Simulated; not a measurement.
**WSe2: how the settings move a single-point run**

How sensitive is a single-point run of WSe2 to its settings? A reference run comes first, then six runs with altered input. The cell is built on a prototype (fluorite) and needn't be the phase found in nature.

Computed with an electronic-structure code (reference: DFT, PBE, plane waves, PAW, unless a step's input says otherwise).

2 further runs of the same task are left out: 2 that didn't finish.

## Step 1: The system as given

The structure is cubic, space group Fm-3m (No. 225). Conventional cell: a = 6.185 Å, b = 6.185 Å, c = 6.185 Å, α = 90.00°, β = 90.00°, γ = 90.00°. Around W (site symmetry m-3m) lie 8 Se at 2.68 Å. Se (site symmetry -43m) has 4 W at 2.68 Å as nearest neighbours.

Coordinates:

```cif
data_structure
_symmetry_space_group_name_H-M 'Fm-3m'
_symmetry_Int_Tables_number 225
_cell_length_a 6.1850
_cell_length_b 6.1850
_cell_length_c 6.1850
_cell_angle_alpha 90.000
_cell_angle_beta 90.000
_cell_angle_gamma 90.000
_cell_volume 236.60
loop_
_atom_site_label
_atom_site_type_symbol
_atom_site_symmetry_multiplicity
_atom_site_Wyckoff_symbol
_atom_site_fract_x
_atom_site_fract_y
_atom_site_fract_z
_atom_site_occupancy
W1 W 4 a 0.00000 0.00000 0.00000 1
Se1 Se 8 c 0.25000 0.75000 0.75000 1
```

## Step 2: The reference run

The input, input.yaml:

```yaml
crystal:
  lattice:
    - [0.0, 3.0924832564, 3.0924832564]
    - [3.0924832564, 0.0, 3.0924832564]
    - [3.0924832564, 3.0924832564, 0.0]
  atoms:
    - { symbol: W, position: [0.0, 0.0, 0.0] }
    - { symbol: Se, position: [0.25, 0.25, 0.25] }
    - { symbol: Se, position: [0.75, 0.75, 0.75] }
kpoints:
  mp_grid: { grid: [6, 6, 6] }
hamiltonian:
  xc: pbe
scf:
  occupations: { method: fermi_dirac, width: 0.02 }
  n_extra_bands: 4
output:
  forces: true
  stress: true
  eigenvalues: true
  write_density: true
  write_potential: true
  elf: true
  volumetric_format: npy
```

Started as:

```
$ dft run input.yaml --threads 4 --pin off --max-ram 3686MiB --backend cpu --events-out ev --progress --plain --runs-dir out
```

From the output:

```text
[...]
Basis set: ecut = 420 eV, 1139 PW (Γ), exchange–correlation on 60×60×60 points (8 copies of the dense FFT grid, shifted against one another)
[...]
k-points: 16 of 216
[...]
SCF iter   1: F=—  HF=-21322.229354 eV  |F-HF|=—  |Δ(HF+E_count)|=         —  Δρ=7.04e-3  dr2=2.08e-2  ethr=1.77e-3  ⟨swp⟩=6.1  Hψ=1805  notcnv=0
preconditioner: auto → LDOS  [metal: Δε(μ)=0.023 eV  Ē_g=7.876 eV  σ=0.020 eV  W_gap=0.27  n_scr=14 (ndim 8)  ℏωp=20.5 eV  f_vac=0.054  D(μ)=6.57/eV (n_scr^D=88)  β→1.0]
SCF iter   2: F=—  HF=-21322.230734 eV  |F-HF|=—  |Δ(HF+E_count)|=   1.38e-3  Δρ=1.91e-3  dr2=2.18e-3  ethr=4.51e-5  ⟨swp⟩=2.8  Hψ=786  notcnv=0
[...]
SCF iter   6: F=—  HF=-21322.231110 eV  |F-HF|=—  |Δ(HF+E_count)|=   1.59e-5  Δρ=3.57e-5  dr2=1.32e-6  ethr=1.73e-8  ⟨swp⟩=2.3  Hψ=629  notcnv=0
SCF iter   7: F=-21322.231110 eV  HF=-21322.231110 eV  |F-HF|=6.49e-9  |Δ(HF+E_count)|=   2.97e-7  Δρ=5.37e-6  dr2=2.51e-8  ethr=2.17e-10  ⟨swp⟩=6.9  Hψ=2824  notcnv=0
[...]
SCF converged after 7 iterations
Free energy (F): -21322.231110 eV
[...]
E sigma→0 (E₀):  -21322.227312 eV
[...]
Fermi energy:    13.679513 eV
[...]
  P = ⅓ Tr σ = 1.6563 GPa (16.563 kbar)
[...]
```

Wall time 1.8 s (4 threads of Arm Neoverse N1, shared host); peak memory 0.4 GiB.

## Step 3: Changed: occupations.width 0.05

input.yaml, as its differences from that of step 2:

```diff
@@ -14,3 +14,3 @@
 scf:
-  occupations: { method: fermi_dirac, width: 0.02 }
+  occupations: { method: fermi_dirac, width: 0.05 }
   n_extra_bands: 4
@@ -20,5 +20 @@
   eigenvalues: true
-  write_density: true
-  write_potential: true
-  elf: true
-  volumetric_format: npy
```

Started as:

```
$ dft run input.yaml --threads 4 --pin off --max-ram 3686MiB --backend cpu --events-out ev --progress --plain --runs-dir out
```

The log of the run (excerpt; [...] marks lines left out):

```text
Warning: RAYON_NUM_THREADS=4 ignored (pool sized by the plan → 4); use --threads N
scf.n_extra_bands = 4 over 23 filled bands (N_el = 46.0): the run solves 27 bands
[...]
Pseudopotentials: kind: paw
Pseudopotential: W, paw, valence charge 14, recommended cutoff 420 eV (normal), W.paw
Pseudopotential: Se, paw, valence charge 16, recommended cutoff 420 eV (normal), Se.paw
Functional definition: PBE
[...]
Crystal: 3 atoms, lattice volume = 59.150 Å³
Basis set: ecut = 420 eV, 1139 PW (Γ), exchange–correlation on 60×60×60 points (8 copies of the dense FFT grid, shifted against one another)
Bands: 27, of which v1, the nominal top of the filled ones, is band 23 counted from 1 (22 counted from 0)
Symmetry: 48 space group operations
Space group: Fm-3m (ITA 225), of the structure as read, at distance tolerance 3.9e-5 Å
k-points: 16 of 216
[...]
SCF iter   1: F=—  HF=-21322.245897 eV  |F-HF|=—  |Δ(HF+E_count)|=         —  Δρ=7.24e-3  dr2=2.54e-2  ethr=1.77e-3  ⟨swp⟩=5.7  Hψ=1793  notcnv=0
[...]
SCF iter   7: F=-21322.246920 eV  HF=-21322.246920 eV  |F-HF|=1.90e-9  |Δ(HF+E_count)|=   6.20e-8  Δρ=4.18e-6  dr2=1.05e-8  ethr=2.17e-10  ⟨swp⟩=4.8  Hψ=1537  notcnv=0
[...]
SCF converged after 7 iterations
Free energy (F): -21322.246920 eV
[...]
E sigma→0 (E₀):  -21322.229235 eV
Entropy (-TS):   -0.035370 eV (-11.790 meV/atom)
Fermi energy:    13.672582 eV
[...]
--- Forces (eV/Å), atoms counted from 1 ---
  atom   1  W     -0.00000000     0.00000000    -0.00000000
  atom   2  Se     0.00000000     0.00000000    -0.00000000
  atom   3  Se    -0.00000000     0.00000000    -0.00000000
[...]
--- Stress (GPa, compression-positive) ---
        1.610627       0.000000       0.000000
        0.000000       1.610627      -0.000000
        0.000000      -0.000000       1.610627
  P = ⅓ Tr σ = 1.6106 GPa (16.106 kbar)
--- Band table (eV; the first three rows and the last of 16) ---
  k-point 0: bands = ["-60.4175", "-34.4312", "-34.4312", "-34.4300", "-34.4300", "-34.4300", "-34.4246", "-34.4246", "-34.4246", "-34.4173", "-34.4173", "-24.6584", "-24.6584", "-24.6584", "-1.9393", "2.3096", "7.8830", "7.8830", "7.8830", "12.8535", "12.8535", "13.2651", "13.2651", [...]
[...]
```

It took 1.4 s on 4 threads of Arm Neoverse N1, shared host; peak memory 0.4 GiB.

Changing the smearing moves the energy by -0.6 meV/atom (σ→0 values).

## Step 4: Variant: symmetry.detect false

input.yaml, as its differences from that of step 2:

```diff
@@ -9,2 +9,3 @@
     - { symbol: Se, position: [0.75, 0.75, 0.75] }
+  symmetry: { detect: false }
 kpoints:
@@ -20,5 +21 @@
   eigenvalues: true
-  write_density: true
-  write_potential: true
-  elf: true
-  volumetric_format: npy
```

Started as:

```
$ dft run input.yaml --threads 4 --pin off --max-ram 3686MiB --backend cpu --events-out ev --progress --plain --runs-dir out
```

The log of the run (excerpt; [...] marks lines left out):

```text
Warning: RAYON_NUM_THREADS=4 ignored (pool sized by the plan → 4); use --threads N
scf.n_extra_bands = 4 over 23 filled bands (N_el = 46.0): the run solves 27 bands
[...]
[... 4 set-up lines as earlier in the session ...]
[...]
Crystal: 3 atoms, lattice volume = 59.150 Å³
Basis set: ecut = 420 eV, 1139 PW (Γ), exchange–correlation on 60×60×60 points (8 copies of the dense FFT grid, shifted against one another)
Bands: 27, of which v1, the nominal top of the filled ones, is band 23 counted from 1 (22 counted from 0)
Symmetry: 1 space group operations
k-points: 112 of 216 (time reversal used)
[...]
SCF iter   1: F=—  HF=-21322.229362 eV  |F-HF|=—  |Δ(HF+E_count)|=         —  Δρ=7.04e-3  dr2=2.07e-2  ethr=1.77e-3  ⟨swp⟩=6.2  Hψ=12896  notcnv=0
[...]
SCF iter   8: F=-21322.231110 eV  HF=-21322.231110 eV  |F-HF|=1.06e-8  |Δ(HF+E_count)|=   8.12e-8  Δρ=4.70e-6  dr2=1.29e-8  ethr=2.17e-10  ⟨swp⟩=3.9  Hψ=11640  notcnv=0
[...]
SCF converged after 8 iterations
Free energy (F): -21322.231110 eV
[...]
E sigma→0 (E₀):  -21322.227312 eV
Entropy (-TS):   -0.007596 eV (-2.532 meV/atom)
Fermi energy:    13.679508 eV
[...]
--- Forces (eV/Å), atoms counted from 1 ---
  atom   1  W      0.00000003     0.00000004    -0.00000005
  atom   2  Se     0.00000029     0.00000035    -0.00000006
  atom   3  Se    -0.00000029    -0.00000037     0.00000009
[...]
--- Stress (GPa, compression-positive) ---
        1.656182      -0.000000       0.000001
       -0.000000       1.656167       0.000001
        0.000001       0.000001       1.656131
  P = ⅓ Tr σ = 1.6562 GPa (16.562 kbar)
--- Band table (eV; the first three rows and the last of 112) ---
[... band rows left out ...]
[...]
```

Run time: 7.9 s. Hardware: 4 threads of Arm Neoverse N1, shared host; peak memory 0.54 GiB.

Same state: the changed use of symmetry leaves the energy within 0.5 meV/atom.

## Step 5: Changed: pseudopotentials.kind nc

input.yaml, as its differences from that of step 2:

```diff
@@ -13,2 +13,3 @@
   xc: pbe
+  pseudopotentials: { kind: nc }
 scf:
@@ -20,5 +21 @@
   eigenvalues: true
-  write_density: true
-  write_potential: true
-  elf: true
-  volumetric_format: npy
```

Started as:

```
$ dft run input.yaml --threads 4 --pin off --max-ram 3686MiB --backend cpu --events-out ev --progress --plain --runs-dir out
```

The log of the run (excerpt; [...] marks lines left out):

```text
Warning: RAYON_NUM_THREADS=4 ignored (pool sized by the plan → 4); use --threads N
scf.n_extra_bands = 4 over 23 filled bands (N_el = 46.0): the run solves 27 bands
[...]
Pseudopotentials: kind: nc
Pseudopotential: W, nc, valence charge 14, recommended cutoff 1006.821291 eV (normal), W.nc.paw (PseudoDojo's, or run here from an input of PseudoDojo's: the run reads no file of this project's for it)
Pseudopotential: Se, nc, valence charge 16, recommended cutoff 1170.089609 eV (normal), Se.nc.paw
[... 1 set-up line as earlier in the session ...]
[...]
Crystal: 3 atoms, lattice volume = 59.150 Å³
Basis set: ecut = 1170.089609 eV, 5329 PW (Γ), exchange–correlation on 100×100×100 points (8 copies of the dense FFT grid, shifted against one another)
Bands: 27, of which v1, the nominal top of the filled ones, is band 23 counted from 1 (22 counted from 0)
[... 2 set-up lines as earlier in the session ...]
k-points: 16 of 216
[...]
SCF iter   1: F=—  HF=-8661.448888 eV  |F-HF|=—  |Δ(HF+E_count)|=         —  Δρ=3.30e-2  dr2=7.35e-1  ethr=3.10e-3  ⟨swp⟩=6.2  Hψ=1856  notcnv=0
[...]
SCF iter   7: F=-8661.327568 eV  HF=-8661.327568 eV  |F-HF|=2.54e-9  |Δ(HF+E_count)|=   2.91e-7  Δρ=8.24e-6  dr2=9.34e-9  ethr=2.17e-10  ⟨swp⟩=8.4  Hψ=2597  notcnv=0
[...]
SCF converged after 7 iterations
Free energy (F): -8661.327568 eV
[...]
E sigma→0 (E₀):  -8661.323825 eV
Entropy (-TS):   -0.007485 eV (-2.495 meV/atom)
Fermi energy:    14.122638 eV
[...]
--- Forces (eV/Å), atoms counted from 1 ---
  atom   1  W     -0.00000000    -0.00000000     0.00000000
  atom   2  Se     0.00000000     0.00000000     0.00000000
  atom   3  Se     0.00000000     0.00000000     0.00000000
[...]
--- Stress (GPa, compression-positive) ---
        1.610736       0.000000       0.000000
        0.000000       1.610736      -0.000000
        0.000000       0.000000       1.610736
  P = ⅓ Tr σ = 1.6107 GPa (16.107 kbar)
--- Band table (eV; the first three rows and the last of 16) ---
[... band rows left out ...]
[...]
```

It took 2.5 s on 4 threads of Arm Neoverse N1, shared host; peak memory 0.57 GiB.

Total energies don't compare across a change of potentials; pressure, gap, moments and forces, where computed, barely move. The two sets of potentials agree on what can be compared.

## Step 6: Changing settings: mp_grid.grid [2, 2, 2]

input.yaml, as its differences from that of step 2:

```diff
@@ -10,3 +10,3 @@
 kpoints:
-  mp_grid: { grid: [6, 6, 6] }
+  mp_grid: { grid: [2, 2, 2] }
 hamiltonian:
@@ -20,5 +20 @@
   eigenvalues: true
-  write_density: true
-  write_potential: true
-  elf: true
-  volumetric_format: npy
```

Started as:

```
$ dft run input.yaml --threads 4 --pin off --max-ram 3686MiB --backend cpu --events-out ev --progress --plain --runs-dir out
```

The log of the run (excerpt; [...] marks lines left out):

```text
Warning: RAYON_NUM_THREADS=4 ignored (pool sized by the plan → 4); use --threads N
scf.n_extra_bands = 4 over 23 filled bands (N_el = 46.0): the run solves 27 bands
[...]
[... 4 set-up lines as earlier in the session ...]
[...]
Crystal: 3 atoms, lattice volume = 59.150 Å³
Basis set: ecut = 420 eV, 1139 PW (Γ), exchange–correlation on 60×60×60 points (8 copies of the dense FFT grid, shifted against one another)
Bands: 27, of which v1, the nominal top of the filled ones, is band 23 counted from 1 (22 counted from 0)
[... 2 set-up lines as earlier in the session ...]
k-points: 3 of 8
[...]
SCF iter   1: F=—  HF=-21322.964974 eV  |F-HF|=—  |Δ(HF+E_count)|=         —  Δρ=1.59e-2  dr2=1.84e-1  ethr=1.77e-3  ⟨swp⟩=5.7  Hψ=334  notcnv=0
[...]
SCF iter  10: F=-21322.949884 eV  HF=-21322.949884 eV  |F-HF|=4.37e-10  |Δ(HF+E_count)|=  9.53e-10  Δρ=1.26e-6  dr2=1.16e-9  ethr=2.17e-10  ⟨swp⟩=3.0  Hψ=257  notcnv=0
[...]
SCF converged after 10 iterations
Free energy (F): -21322.949884 eV
[...]
E sigma→0 (E₀):  -21322.937556 eV
Entropy (-TS):   -0.024655 eV (-8.218 meV/atom)
Fermi energy:    13.207049 eV
[...]
--- Forces (eV/Å), atoms counted from 1 ---
  atom   1  W     -0.00000000     0.00000000     0.00000000
  atom   2  Se    -0.00000000     0.00000000     0.00000000
  atom   3  Se     0.00000000    -0.00000000    -0.00000000
[...]
--- Stress (GPa, compression-positive) ---
       -5.162143       0.000000      -0.000000
        0.000000      -5.162143       0.000000
       -0.000000      -0.000000      -5.162143
  P = ⅓ Tr σ = -5.1621 GPa (-51.621 kbar)
--- Band table (eV) ---
[... band rows left out ...]
[...]
```

Wall time 0.76 s (4 threads of Arm Neoverse N1, shared host); peak memory 0.36 GiB.

Changing the k-point mesh moves the energy by -239.6 meV/atom, and the pressure goes from 1.7 to -5.2 GPa. Sampling errors of the energy have no fixed sign.

## Step 7: The same system, input altered

input.yaml, as its differences from that of step 2:

```diff
@@ -16,2 +16,3 @@
   n_extra_bands: 4
+  max_iter: 75
 output:
@@ -20,5 +21,4 @@
   eigenvalues: true
-  write_density: true
-  write_potential: true
-  elf: true
-  volumetric_format: npy
+magnetization:
+  spin_polarized: true
+  initial_magnetization: 2.0
```

Started as:

```
$ dft run input.yaml --threads 4 --pin off --max-ram 3686MiB --backend cpu --events-out ev --progress --plain --runs-dir out
```

The log of the run (excerpt; [...] marks lines left out):

```text
Warning: the band count 27 (scf.n_extra_bands) hosts the net moment |M| = 2.0000 μB (N_el = 46) but caps the reachable moment at 2·n_bands − N_el = 8.0000 μB, below the 29 bands that the automatic rule leaves for it — a moment growing past the seed, or the majority channel's smearing [...]
Warning: RAYON_NUM_THREADS=4 ignored (pool sized by the plan → 4); use --threads N
scf.n_extra_bands = 4 over 23 filled bands (N_el = 46.0): the run solves 27 bands
[...]
[... 4 set-up lines as earlier in the session ...]
[...]
Crystal: 3 atoms, lattice volume = 59.150 Å³
Basis set: ecut = 420 eV, 1139 PW (Γ), exchange–correlation on 60×60×60 points (8 copies of the dense FFT grid, shifted against one another)
Bands: 27, of which v1, the nominal top of the filled ones, is band 23 counted from 1 (22 counted from 0)
[... 1 set-up line as earlier in the session ...]
[...]
SCF converged after 11 iterations
Magnetization: 1.7504 μB (23.8752 up, 22.1248 down)
Absolute magnetization: 1.9113 μB (∫|ρ↑−ρ↓|, with the PAW one-centre terms)
Spin contamination: 0.0204 ħ² per cell (⟨S²⟩ above its minimum at these occupations)
Per-site moments (μB) at R_I (Å): [(1.2239458416660491, 1.1047447375884256), (-0.018348844566575474, 1.1047447375884256), (-0.018348844566575467, 1.1047447375884256)]
Free energy (F): -21322.394897 eV
[...]
E sigma→0 (E₀):  -21322.393834 eV
Entropy (-TS):   -0.002126 eV (-0.709 meV/atom)
Fermi energy:    13.832643 eV
[...]
--- Forces (eV/Å), atoms counted from 1 ---
  atom   1  W     -0.00000000    -0.00000000     0.00000000
  atom   2  Se     0.00000000    -0.00000000     0.00000000
  atom   3  Se     0.00000000     0.00000000    -0.00000000
[...]
--- Stress (GPa, compression-positive) ---
        5.033749       0.000000      -0.000000
       -0.000000       5.033749       0.000000
        0.000000       0.000000       5.033749
  P = ⅓ Tr σ = 5.0337 GPa (50.337 kbar)
--- Band table (eV; the first three rows and the last of 32) ---
[...]
```

Run time: 2.6 s. Hardware: 4 threads of Arm Neoverse N1, shared host; peak memory 0.41 GiB.

## Step 8: Checking the result

The program finished normally, with warnings (moment headroom below auto). Its log warns: «the band count 27 (scf.n_extra_bands) hosts the net moment |M| = 2.0000 μB (N_el = 46) but caps the reachable moment at 2·n_bands − N_el = 8.0000 μB ...»

Look at the input: magnetization.spin_polarized is true; magnetization.initial_magnetization is 2.0. 


Changing the spin polarisation moves the energy by -54.6 meV/atom, and the pressure goes from 1.7 to 5.0 GPa and the absolute moment goes from 0.00 to 1.91 μB. The runs ended in different states; this one is the lower.

## Step 9: Changing settings: mixing.ndim 1

input.yaml, as its differences from that of step 2:

```diff
@@ -16,2 +16,4 @@
   n_extra_bands: 4
+  mixing: { ndim: 1 }
+  max_iter: 57
 output:
@@ -20,5 +22 @@
   eigenvalues: true
-  write_density: true
-  write_potential: true
-  elf: true
-  volumetric_format: npy
```

Started as:

```
$ dft run input.yaml --threads 4 --pin off --max-ram 3686MiB --backend cpu --events-out ev --progress --plain --runs-dir out
```

The log of the run (excerpt; [...] marks lines left out):

```text
Warning: RAYON_NUM_THREADS=4 ignored (pool sized by the plan → 4); use --threads N
scf.n_extra_bands = 4 over 23 filled bands (N_el = 46.0): the run solves 27 bands
[...]
[... 4 set-up lines as earlier in the session ...]
[...]
Crystal: 3 atoms, lattice volume = 59.150 Å³
Basis set: ecut = 420 eV, 1139 PW (Γ), exchange–correlation on 60×60×60 points (8 copies of the dense FFT grid, shifted against one another)
Bands: 27, of which v1, the nominal top of the filled ones, is band 23 counted from 1 (22 counted from 0)
[... 2 set-up lines as earlier in the session ...]
k-points: 16 of 216
[...]
SCF iter  35: F=-21322.231110 eV  HF=-21322.231110 eV  |F-HF|=3.47e-9  |Δ(HF+E_count)|=  3.64e-12  Δρ=1.53e-6  dr2=1.87e-9  ethr=4.08e-12  ⟨swp⟩=2.0  Hψ=1614  notcnv=0
[...]
SCF converged after 35 iterations
Free energy (F): -21322.231110 eV
[...]
E sigma→0 (E₀):  -21322.227312 eV
Entropy (-TS):   -0.007597 eV (-2.532 meV/atom)
Fermi energy:    13.679519 eV
[...]
--- Forces (eV/Å), atoms counted from 1 ---
  atom   1  W     -0.00000000    -0.00000000    -0.00000000
  atom   2  Se     0.00000000    -0.00000000    -0.00000000
  atom   3  Se     0.00000000     0.00000000    -0.00000000
[...]
--- Stress (GPa, compression-positive) ---
        1.655997      -0.000000       0.000000
       -0.000000       1.655997       0.000000
       -0.000000       0.000000       1.655997
  P = ⅓ Tr σ = 1.6560 GPa (16.560 kbar)
--- Band table (eV; the first three rows and the last of 16) ---
[... band rows left out ...]
[...]
```

Run time: 6.1 s. Hardware: 4 threads of Arm Neoverse N1, shared host; peak memory 0.43 GiB.

Same state: the changed mixing leaves the energy within 0.5 meV/atom.

## Step 10: Side by side

```tsv
run	ending	energy change	pressure (GPa)	gap (eV)	abs. moment (μB)	force (eV/Å)	cycles	time
reference	converged	0	1.7	0.00	0.00	0.00	7	1.8 s
1: occupations.width 0.05	converged	-0.6 meV/atom (σ→0)	1.6	0.00	0.00	0.00	7	1.4 s
2: symmetry.detect false	converged	0.0 meV/atom	1.7	0.00	0.00	0.00	8	7.9 s
3: pseudopotentials.kind nc	converged	not comparable	1.6	0.00	0.00	0.00	7	2.5 s
4: mp_grid.grid [2, 2, 2]	converged	-239.6 meV/atom	-5.2	0.00	0.00	0.00	10	0.76 s
5: spin_polarized true, initial_magnetization 2.0	converged	-54.6 meV/atom	5.0	-	1.91	0.00	11	2.6 s
6: mixing.ndim 1	converged	0.0 meV/atom	1.7	0.00	0.00	0.00	35	6.1 s
```

Times don't compare one to one where runs were asked for different outputs or read a saved state (see the inputs); cycles may leave out searches for a lower state.

Residual by cycle in the longest SCF loop of each run; runs are numbered as in the table. The quantity is the density residual dr2, in eV.

```tsv
cycle	reference	run 1	run 2	run 3	run 4	run 5	run 6
1	0.0208	0.0254	0.0207	0.735	0.184	0.369	0.0208
4	2.3e-4	3.8e-5	2.3e-4	0.00152	7.6e-4	0.00188	3.0e-4
7	2.5e-8	1.0e-8	6.2e-7	9.3e-9	3.9e-5	1.1e-6	3.9e-5
10	-	-	-	-	1.2e-9	5.0e-9	4.9e-5
13	-	-	-	-	-	-	4.0e-5
16	-	-	-	-	-	-	3.6e-5
20	-	-	-	-	-	-	3.0e-5
23	-	-	-	-	-	-	2.6e-5
26	-	-	-	-	-	-	2.2e-5
29	-	-	-	-	-	-	1.9e-5
32	-	-	-	-	-	-	5.0e-6
35	-	-	-	-	-	-	1.9e-9
```

Of the variants the dearest is «symmetry.detect false» (7.9 s), the cheapest «mp_grid.grid [2, 2, 2]» (0.76 s), on a shared host.
